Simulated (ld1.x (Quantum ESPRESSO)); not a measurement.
# A PAW potential for thulium, from input to tests

Do these settings give a usable potential? It is generated, then checked for transferability, scattering, ghosts and hardness.

The numbers are computed with ld1.x (Quantum ESPRESSO) 7.5 (PBEsol, scalar-relativistic, spin-unpolarised reference atom).

## 1. The atom and the settings

Typed settings, in words:

```
element                 : thulium (Tm, Z = 69)
type                    : PAW
frozen core             : [Kr] 4d10
valence charge          : 23
reference configuration : 4f13 5s2 5p6 5d0 6s1.5 6p0.5
partial waves           : 5s (bound): rcut 1.75, rcutus 1.90 bohr; 6s (bound): rcut 1.75, rcutus 1.90 bohr; 5p (bound): rcut 2.25, rcutus 2.75 bohr; 6p (bound): rcut 2.25, rcutus 2.75 bohr; 5d (bound, empty): rcut 3.05, rcutus 3.85 bohr; 5d channel at 0.7 Ry: rcut 3.05, rcutus 3.85 bohr; 4f (bound): rcut 0.70, rcutus 1.00 bohr; 4f channel at 3.45 Ry: rcut 0.70, rcutus 1.00 bohr
local potential         : all-electron potential smoothed inside 1.35 bohr (lloc = -1)
core correction         : a·sin(br)/r model core inside 0.55 bohr
augmentation charge     : BG, radius 0.75 bohr
```

## 2. Generation

Tm.in reads:

```
 &input
   title='Tm', zed=69., rel=1, dft='PBESOL', iswitch=3,
   config='[Xe] 4f13 5d0 6s1.5 6p0.5',
   nld=4, rlderiv=4.20, eminld=-6.0, emaxld=5.0, deld=0.02
 /
 &inputp
   pseudotype=3, lpaw=.true., tm=.true., lloc=-1, rcloc=1.35,
   nlcc=.true., rcore=0.55,
   which_augfun='BG', rmatch_augfun=0.75,
   file_pseudopw='Tm.UPF', file_wfcaegen='ae.wfc', file_wfcncgen='nc.wfc', file_beta='beta', file_chi='chi', file_wfcusgen='us.wfc'
 /
8
5S  1  0   2.00   0.00  1.75  1.90  0.0
6S  2  0   1.50   0.00  1.75  1.90  0.0
5P  2  1   6.00   0.00  2.25  2.75  0.0
6P  3  1   0.50   0.00  2.25  2.75  0.0
5D  3  2   0.00   0.00  3.05  3.85  0.0
5D  3  2   0.00   0.70  3.05  3.85  0.0
4F  4  3  13.00   0.00  0.70  1.00  0.0
4F  4  3   0.00   3.45  0.70  1.00  0.0
 &test
   configts(1)='4f13 5s2 5p6 5d0 6s1.5 6p0.5'
 /
```

Launch:

```bash
$ ld1.x < Tm.in > Tm.out
```

The output, Tm.out (without the banner and most projector matrices):

```text
     Program LD1 v.7.5
     --------------------------- All-electron run ----------------------------

     Tm
     scalar relativistic calculation

     atomic number is 69.00
     dft =PBESOL   lsd =0 sic =0 latt =0  beta=0.20 tr2=1.0E-14
     Exchange-correlation= PBESOL
                           (   1   4  10   8   0   0   0)
     mesh =1269 r(mesh) = 101.07810 a.u. xmin = -7.00 dx = 0.01250
     1 Ry =  13.60569312 eV, c = 137.03599908

     n l     nl                  e(Ry)          e(Ha)          e(eV)
     1 0     1S 1( 2.00)     -4356.2227     -2178.1113    -59269.4290
     2 0     2S 1( 2.00)      -735.0298      -367.5149    -10000.5895
     2 1     2P 1( 6.00)      -649.0262      -324.5131     -8830.4518
     3 0     3S 1( 2.00)      -165.2212       -82.6106     -2247.9496
     3 1     3P 1( 6.00)      -139.1841       -69.5921     -1893.6963
     4 0     4S 1( 2.00)       -32.5719       -16.2859      -443.1629
     4 1     4P 1( 6.00)       -24.0165       -12.0082      -326.7611
     3 2     3D 1(10.00)      -107.0395       -53.5197     -1456.3461
     5 0     5S 1( 2.00)        -3.9872        -1.9936       -54.2483
     5 1     5P 1( 6.00)        -2.0401        -1.0200       -27.7569
     4 2     4D 1(10.00)       -12.6615        -6.3308      -172.2692
     4 3     4F 1(13.00)        -0.2891        -0.1446        -3.9341
     5 2     5D 1( 0.00)        -0.0996        -0.0498        -1.3551
     6 0     6S 1( 1.50)        -0.3197        -0.1598        -4.3492
     6 1     6P 1( 0.50)        -0.1080        -0.0540        -1.4693

     final scf error:  6.1E-15 reached in  29 iterations

     Etot =  -27126.282619 Ry,  -13563.141309 Ha, -369071.876876 eV

     Ekin =   29486.262717 Ry,   14743.131359 Ha,  401181.041873 eV
     Encl =  -66682.064799 Ry,  -33341.032399 Ha, -907255.710457 eV
     Eh   =   10631.175197 Ry,    5315.587598 Ha,  144644.507263 eV
     Exc  =    -561.655734 Ry,    -280.827867 Ha,   -7641.715556 eV

     normalization and overlap integrals

     s(1S/1S) =  1.000000  <r> =   0.0200  <r2> =    0.0005  r(max) =   0.0126
     s(2S/2S) =  1.000000  <r> =   0.0849  <r2> =    0.0085  r(max) =   0.0718
     s(2P/2P) =  1.000000  <r> =   0.0754  <r2> =    0.0069  r(max) =   0.0588
     s(3S/3S) =  1.000000  <r> =   0.2210  <r2> =    0.0558  r(max) =   0.2026
     s(3P/3P) =  1.000000  <r> =   0.2204  <r2> =    0.0563  r(max) =   0.2001
     s(4S/4S) =  1.000000  <r> =   0.4979  <r2> =    0.2800  r(max) =   0.4623
     s(4P/4P) =  1.000000  <r> =   0.5286  <r2> =    0.3180  r(max) =   0.4860
     s(3D/3D) =  1.000000  <r> =   0.1999  <r2> =    0.0469  r(max) =   0.1638
     s(5S/5S) =  1.000000  <r> =   1.2300  <r2> =    1.7062  r(max) =   1.0952
     s(5P/5P) =  1.000000  <r> =   1.4718  <r2> =    2.4749  r(max) =   1.2566
     s(4D/4D) =  1.000000  <r> =   0.5718  <r2> =    0.3798  r(max) =   0.4983
     s(4F/4F) =  1.000001  <r> =   0.8093  <r2> =    0.9201  r(max) =   0.4983
     s(5D/5D) =  1.000000  <r> =   3.4702  <r2> =   15.7093  r(max) =   2.0460
     s(6S/6S) =  1.000000  <r> =   3.9096  <r2> =   17.4416  r(max) =   3.2900
     s(6P/6P) =  1.000000  <r> =   5.6564  <r2> =   37.0138  r(max) =   4.6108

     ------------------------ End of All-electron run ------------------------

     --------------------- Generating PAW atomic setup --------------------

      Generating local potential from pseudized AE potential:
      Matching radius rcloc =   1.3500

      Local pseudo, rcloc= 1.338 Estimated cut-off energy=    13.93 Ry

      Computing core charge for nlcc:

       r > 0.55 : true rho core
       r < 0.55 : rho core = a sin(br)/r    a= 102.76  b=   4.28

      Integrated core pseudo-charge :  21.67
      Wfc-us  5S rcutus= 1.898  Estimated cut-off energy=    15.09 Ry
      Wfc-us  6S rcutus= 1.898  Estimated cut-off energy=    30.04 Ry
      Wfc-us  5P rcutus= 2.762  Estimated cut-off energy=    11.46 Ry
      Wfc-us  6P rcutus= 2.762  Estimated cut-off energy=    21.54 Ry
      Wfc-us  5D rcutus= 3.822  Estimated cut-off energy=     7.81 Ry
      Wfc-us  5D rcutus= 3.822  Estimated cut-off energy=    14.84 Ry
      Wfc-us  4F rcutus= 0.991  Estimated cut-off energy=   160.37 Ry
      Wfc-us  4F rcutus= 0.991  Estimated cut-off energy=   235.15 Ry

     Required augmentation: BG   radius:    0.750000
     Message from routine us2paw:
     WARNING: using Bloechl style augmentation functions is not a good idea, as analytical overlap are not implemented in pwscf: use BESSEL or GAUSS instead.
     Message from routine us2paw:
     WARNING: using Bloechl style augmentation functions is not a good idea, as analytical overlap are not implemented in pwscf: use BESSEL or GAUSS instead.
     Message from routine us2paw:
     WARNING: using Bloechl style augmentation functions is not a good idea, as analytical overlap are not implemented in pwscf: use BESSEL or GAUSS instead.
     Message from routine us2paw:
     WARNING: using Bloechl style augmentation functions is not a good idea, as analytical overlap are not implemented in pwscf: use BESSEL or GAUSS instead.
     [... 1 repeated line left out ...]
     WARNING: using Bloechl style augmentation functions is not a good idea, as analytical overlap are not implemented in pwscf: use BESSEL or GAUSS instead.
     [... 1 repeated line left out ...]
     WARNING: using Bloechl style augmentation functions is not a good idea, as analytical overlap are not implemented in pwscf: use BESSEL or GAUSS instead.
     [... 1 repeated line left out ...]
     WARNING: using Bloechl style augmentation functions is not a good idea, as analytical overlap are not implemented in pwscf: use BESSEL or GAUSS instead.
     [... 1 repeated line left out ...]
     WARNING: using Bloechl style augmentation functions is not a good idea, as analytical overlap are not implemented in pwscf: use BESSEL or GAUSS instead.
     [... 1 repeated line left out ...]
     WARNING: using Bloechl style augmentation functions is not a good idea, as analytical overlap are not implemented in pwscf: use BESSEL or GAUSS instead.
     [... 1 repeated line left out ...]
     WARNING: using Bloechl style augmentation functions is not a good idea, as analytical overlap are not implemented in pwscf: use BESSEL or GAUSS instead.
     [... 1 repeated line left out ...]
     WARNING: using Bloechl style augmentation functions is not a good idea, as analytical overlap are not implemented in pwscf: use BESSEL or GAUSS instead.
     [... 1 repeated line left out ...]
     WARNING: using Bloechl style augmentation functions is not a good idea, as analytical overlap are not implemented in pwscf: use BESSEL or GAUSS instead.
     [... 1 repeated line left out ...]
     WARNING: using Bloechl style augmentation functions is not a good idea, as analytical overlap are not implemented in pwscf: use BESSEL or GAUSS instead.
     [... 1 repeated line left out ...]
     WARNING: using Bloechl style augmentation functions is not a good idea, as analytical overlap are not implemented in pwscf: use BESSEL or GAUSS instead.
     [... 1 repeated line left out ...]
     WARNING: using Bloechl style augmentation functions is not a good idea, as analytical overlap are not implemented in pwscf: use BESSEL or GAUSS instead.
     [... 1 repeated line left out ...]
     WARNING: using Bloechl style augmentation functions is not a good idea, as analytical overlap are not implemented in pwscf: use BESSEL or GAUSS instead.
     [... 1 repeated line left out ...]
     WARNING: using Bloechl style augmentation functions is not a good idea, as analytical overlap are not implemented in pwscf: use BESSEL or GAUSS instead.
     [... 1 repeated line left out ...]
     WARNING: using Bloechl style augmentation functions is not a good idea, as analytical overlap are not implemented in pwscf: use BESSEL or GAUSS instead.
     [... 1 repeated line left out ...]
     WARNING: using Bloechl style augmentation functions is not a good idea, as analytical overlap are not implemented in pwscf: use BESSEL or GAUSS instead.
     [... 1 repeated line left out ...]
     WARNING: using Bloechl style augmentation functions is not a good idea, as analytical overlap are not implemented in pwscf: use BESSEL or GAUSS instead.
     [... 1 repeated line left out ...]
     WARNING: using Bloechl style augmentation functions is not a good idea, as analytical overlap are not implemented in pwscf: use BESSEL or GAUSS instead.
     [... 1 repeated line left out ...]
     WARNING: using Bloechl style augmentation functions is not a good idea, as analytical overlap are not implemented in pwscf: use BESSEL or GAUSS instead.
     [... 1 repeated line left out ...]
     WARNING: using Bloechl style augmentation functions is not a good idea, as analytical overlap are not implemented in pwscf: use BESSEL or GAUSS instead.
     [... 1 repeated line left out ...]
     WARNING: using Bloechl style augmentation functions is not a good idea, as analytical overlap are not implemented in pwscf: use BESSEL or GAUSS instead.
     [... 1 repeated line left out ...]
     WARNING: using Bloechl style augmentation functions is not a good idea, as analytical overlap are not implemented in pwscf: use BESSEL or GAUSS instead.
     [... 1 repeated line left out ...]
     WARNING: using Bloechl style augmentation functions is not a good idea, as analytical overlap are not implemented in pwscf: use BESSEL or GAUSS instead.
     [... 1 repeated line left out ...]
     WARNING: using Bloechl style augmentation functions is not a good idea, as analytical overlap are not implemented in pwscf: use BESSEL or GAUSS instead.
     [... 1 repeated line left out ...]
     WARNING: using Bloechl style augmentation functions is not a good idea, as analytical overlap are not implemented in pwscf: use BESSEL or GAUSS instead.
     [... 1 repeated line left out ...]
     WARNING: using Bloechl style augmentation functions is not a good idea, as analytical overlap are not implemented in pwscf: use BESSEL or GAUSS instead.
     Gaussians generated with zeta:    58.777778

     Estimated PAW energy = -937.995623 Ryd

     The PAW screened D coefficients
    13.64664     5.49888     0.00000     0.00000     0.00000     0.00000
     0.00000     0.00000
     5.49888     2.15338     0.00000     0.00000     0.00000     0.00000
     0.00000     0.00000
     0.00000     0.00000    -0.41361     1.31165     0.00000     0.00000
     0.00000     0.00000
     0.00000     0.00000     1.31165     1.26045     0.00000     0.00000
     0.00000     0.00000
     0.00000     0.00000     0.00000     0.00000    -0.07476     0.17476
     0.00000     0.00000
     0.00000     0.00000     0.00000     0.00000     0.17476    -0.08544
     0.00000     0.00000
     0.00000     0.00000     0.00000     0.00000     0.00000     0.00000
    -6.05664    -3.65910
     0.00000     0.00000     0.00000     0.00000     0.00000     0.00000
    -3.65910    -2.64144

     The PAW descreened D coefficients (US)
   -35.60450   -16.23288     0.00000     0.00000     0.00000     0.00000
     0.00000     0.00000
   -16.23288    -7.02131     0.00000     0.00000     0.00000     0.00000
     0.00000     0.00000
     0.00000     0.00000    41.83738   -15.02468     0.00000     0.00000
     0.00000     0.00000
     0.00000     0.00000   -15.02468   -20.06862     0.00000     0.00000
     0.00000     0.00000
     0.00000     0.00000     0.00000     0.00000    24.17875    -6.10818
     0.00000     0.00000
     0.00000     0.00000     0.00000     0.00000    -6.10818   -45.60805
     0.00000     0.00000
     0.00000     0.00000     0.00000     0.00000     0.00000     0.00000
    25.74043    15.99742
     0.00000     0.00000     0.00000     0.00000     0.00000     0.00000
    15.99742     9.96582

     ------------------- End of pseudopotential generation -------------------

     [... the all-electron block is printed once more ...]


     Computing logarithmic derivative in   4.19823
     Computing logarithmic derivative in   4.19823
     Computing the partial wave expansion
     R is outside the sphere for l=    0 j= 0.00
     R is outside the sphere for l=    0 j= 0.00
     R is outside the sphere for l=    1 j= 0.00
     R is outside the sphere for l=    1 j= 0.00
     R is outside the sphere for l=    2 j= 0.00
     R is outside the sphere for l=    2 j= 0.00
     R is outside the sphere for l=    3 j= 0.00
     R is outside the sphere for l=    3 j= 0.00

     ---------------------- Testing the pseudopotential ----------------------

     Tm
     scalar relativistic calculation

     atomic number is 69.00   valence charge is 23.00
     dft = SLA  PW   PSX  PSC   lsd =0 sic =0 latt =0  beta=0.20 tr2=1.0E-14
     mesh =1269 r(mesh) = 101.07810 xmin = -7.00 dx = 0.01250

     n l     nl             e AE (Ry)        e PS (Ry)    De AE-PS (Ry)
     4 3     4F   1(13.00)       -0.28915       -0.28950        0.00035
     1 0     5S   1( 2.00)       -3.98718       -3.98711       -0.00007
     2 1     5P   1( 6.00)       -2.04009       -2.04033        0.00023
     3 2     5D   1( 0.00)       -0.09960       -0.09958       -0.00002
     2 0     6S   1( 1.50)       -0.31966       -0.31970        0.00004
     3 1     6P   1( 0.50)       -0.10799       -0.10799        0.00000

     eps = 7.7E-15  iter = 31

     Etot =  -27126.282619 Ry,  -13563.141309 Ha, -369071.876876 eV
     Etotps =  -937.995619 Ry,    -468.997810 Ha,  -12762.080543 eV

     Ekin =     802.105123 Ry,     401.052561 Ha,   10913.196155 eV
     Encl =   -1601.531137 Ry,    -800.765569 Ha,  -21789.941182 eV
     Ehrt =     423.085285 Ry,     211.542643 Ha,    5756.368554 eV
     Ecxc =    -561.654890 Ry,    -280.827445 Ha,   -7641.704070 eV
     (Ecc =     -77.224071 Ry,     -38.612035 Ha,   -1050.687012 eV)

     ---------------------- End of pseudopotential test ----------------------
```

Wall time 4.8 s (1 thread of Intel Xeon Platinum 8488C, shared host). This counts the later configuration tests of the new file too.

Partial waves on a coarse radial grid (AE all-electron, PS pseudo):

```
r (bohr)    5d AE   5d PS
   0.192   0.0702  0.0007
   0.385  -0.1897  0.0056
   0.578  -0.1311  0.0182
   0.770   0.0528  0.0409
   0.962   0.2244  0.0747
   1.155   0.3520  0.1192
   1.348   0.4371  0.1721
   1.540   0.4890  0.2297
   1.732   0.5177  0.2883
   1.925   0.5302  0.3438
   2.118   0.5318  0.3922
   2.310   0.5264  0.4303
   2.502   0.5166  0.4569
   2.695   0.5042  0.4716
   2.888   0.4903  0.4755
   3.080   0.4758  0.4707
   3.272   0.4608  0.4599
   3.465   0.4455  0.4455
   3.658   0.4298  0.4299
   3.850   0.4141  0.4141
   4.043   0.3982  0.3982
   4.235   0.3824  0.3824
   4.428   0.3665  0.3665
   4.620   0.3507  0.3507
   4.812   0.3352  0.3352
   5.005   0.3197  0.3197
```

## 3. Transferability test

Tm.test.in reads:

```
 &input
   title='Tm', zed=69., rel=1, dft='PBESOL', iswitch=2,
   config='[Xe] 4f13 5d0 6s1.5 6p0.5'
 /
 &test
   file_pseudo='Tm.UPF', nconf=8,
   configts(1)='4f13 5s2 5p6 5d0 6s1.5 6p0.5',
   configts(2)='4f13 5s2 5p6 5d0 6s2 6p0',
   configts(3)='4f13 5s2 5p6 5d0 6s1 6p0',
   configts(4)='4f13 5s2 5p6 5d0 6s0 6p0',
   configts(5)='4f13 5s2 5p6 5d1 6s0 6p0',
   configts(6)='4f13 5s2 5p6 5d0 6s1 6p1',
   configts(7)='4f13 5s2 5p6 5d0 6s1.5 6p0',
   configts(8)='4f13 5s2 5p6 5d0 6s0 6p2'
 /
```

Launch:

```bash
$ ld1.x < Tm.test.in > Tm.test.out
```

Tm.test.out, the pseudopotential blocks:

```text
     ---------------------- Testing the pseudopotential ----------------------

     Tm
     scalar relativistic calculation

     atomic number is 69.00   valence charge is 23.00
     dft =SLA  PW   PSX  PSC   lsd =0 sic =0 latt =0  beta=0.20 tr2=1.0E-14
     mesh =1269 r(mesh) = 101.07810 xmin = -7.00 dx = 0.01250

     n l     nl             e AE (Ry)        e PS (Ry)    De AE-PS (Ry)
     4 3     4F   1(13.00)       -0.28915       -0.28950        0.00035
     1 0     5S   1( 2.00)       -3.98718       -3.98711       -0.00007
     2 1     5P   1( 6.00)       -2.04009       -2.04033        0.00023
     3 2     5D   1( 0.00)       -0.09960       -0.09958       -0.00002
     2 0     6S   1( 1.50)       -0.31966       -0.31970        0.00004
     3 1     6P   1( 0.50)       -0.10799       -0.10799        0.00000

     eps = 7.6E-15  iter = 36

     Etot =  -27126.282619 Ry,  -13563.141309 Ha, -369071.876876 eV
     Etotps =  -937.995621 Ry,    -468.997810 Ha,  -12762.080569 eV

     Ekin =     802.104996 Ry,     401.052498 Ha,   10913.194429 eV
     Encl =   -1601.531015 Ry,    -800.765508 Ha,  -21789.939519 eV
     Ehrt =     423.085287 Ry,     211.542643 Ha,    5756.368573 eV
     Ecxc =    -561.654888 Ry,    -280.827444 Ha,   -7641.704053 eV
     (Ecc =     -77.224071 Ry,     -38.612035 Ha,   -1050.687012 eV)

     ---------------------- End of pseudopotential test ----------------------
```

7 tests gave no usable energy difference (4f13 5s2 5p6 5d0 6s2 6p0; 4f13 5s2 5p6 5d0 6s1 6p0; 4f13 5s2 5p6 5d0 6s0 6p0; 4f13 5s2 5p6 5d1 6s0 6p0; others); the test run stopped with "negative rho".

## 4. Does it scatter like the atom?

Taken from the files of the generation run. The phase is arctan(r·u′/u) with u = r·R, unwrapped, with energies in Ry. A pole is an energy at which the radial function vanishes at the test radius. The pseudo phase is shifted by a multiple of π to meet the all-electron one at the reference energy. Levels narrower than the energy grid can be missing from the poles. Where the grid stepped over a known ghost or core level, its pole and its step of π were put in at the level's energy. Left out: p, d, where the overlap operator is not positive , so their phases aren't trusted. The last column is the largest difference on the grid between −1 and +1 Ry.

| channel | radius (bohr) | reference (Ry) | poles AE | poles PS | window around the reference with phases within 0.05 rad (Ry) | largest difference near zero (rad) |
| --- | --- | --- | --- | --- | --- | --- |
| s | 4.20 | -0.32 | -3.99, 0.22, 3.39 | -3.99, -3.48, 0.22, 3.41 | above -3.5 | 0.000 |
| f | 4.20 | -0.29 | -0.29, 1.73, 4.44 | -0.29, 1.73, 4.44 | the whole range | 0.004 |

Phases (rad) along the scan:

```
E (Ry)    f AE    f PS    s AE    s PS
 -6.00   1.476   1.476   1.470   4.611
 -5.48   1.472   1.472   1.464   4.606
 -4.96   1.467   1.467   1.458   4.600
 -4.44   1.462   1.462   1.451   4.593
 -3.92   1.455   1.455  -1.698   1.444
 -3.40   1.448   1.448  -1.710  -1.710
 -2.88   1.438   1.438  -1.724  -1.724
 -2.36   1.426   1.426  -1.745  -1.745
 -1.84   1.410   1.410  -1.777  -1.777
 -1.32   1.387   1.387  -1.837  -1.837
 -0.80   1.351   1.351  -2.025  -2.025
 -0.28  -1.738  -1.741  -4.074  -4.074
  0.24  -2.019  -2.019  -4.721  -4.721
  0.76  -3.219  -3.219  -4.887  -4.886
  1.28  -4.525  -4.525  -5.214  -5.212
  1.80  -4.732  -4.732  -7.190  -7.183
  2.32  -4.890  -4.890  -7.679  -7.677
  2.84  -5.707  -5.707  -7.792  -7.790
  3.36  -7.607  -7.606  -7.851  -7.849
  3.88  -7.779  -7.779  -7.898  -7.896
  4.40  -7.850  -7.850  -7.953  -7.948
  4.92  -7.906  -7.906  -8.055  -8.040
```

## 5. Cutoff and ghost test in a Bessel basis

A separate test, outside the generator: the pseudo-atom's Hamiltonian at the reference potential is diagonalised in spherical Bessel functions j_l(qr) that vanish at 20 bohr, with q² up to the cutoff.

No cutoffs are read. The overlap operator is not positive in p, d (lowest eigenvalue -6.713), so the test is not defined there. Ghost test: ghost state, bound below the all-electron valence or empty levels of the same l: s at -47.3 eV (p, d not tested).

## 6. What came out

| quantity | value |
| --- | --- |
| cutoffs | not determined |
| bound ghosts | s at -47.33 eV |
| configuration tests | no usable energy difference |
| largest phase difference near zero energy, channels read | 0.004 rad |
| lowest eigenvalue of the overlap (Bessel basis) | -6.713 (d) |

What this shows: A bound ghost (s) makes it unfit for use: electrons can fall into a state that the atom doesn't have. The overlap operator is not positive definite in p, d, so a plane-wave run would break down once the basis is large enough. The test run broke off, so later configurations gave nothing; no test gave an energy difference. No cutoffs are read. Near zero energy the phases of the channels with partial waves that could be evaluated agree within 0.004 rad. The pseudo curves have a pole with no partner nearby in the atom's: s at -3.48 Ry.
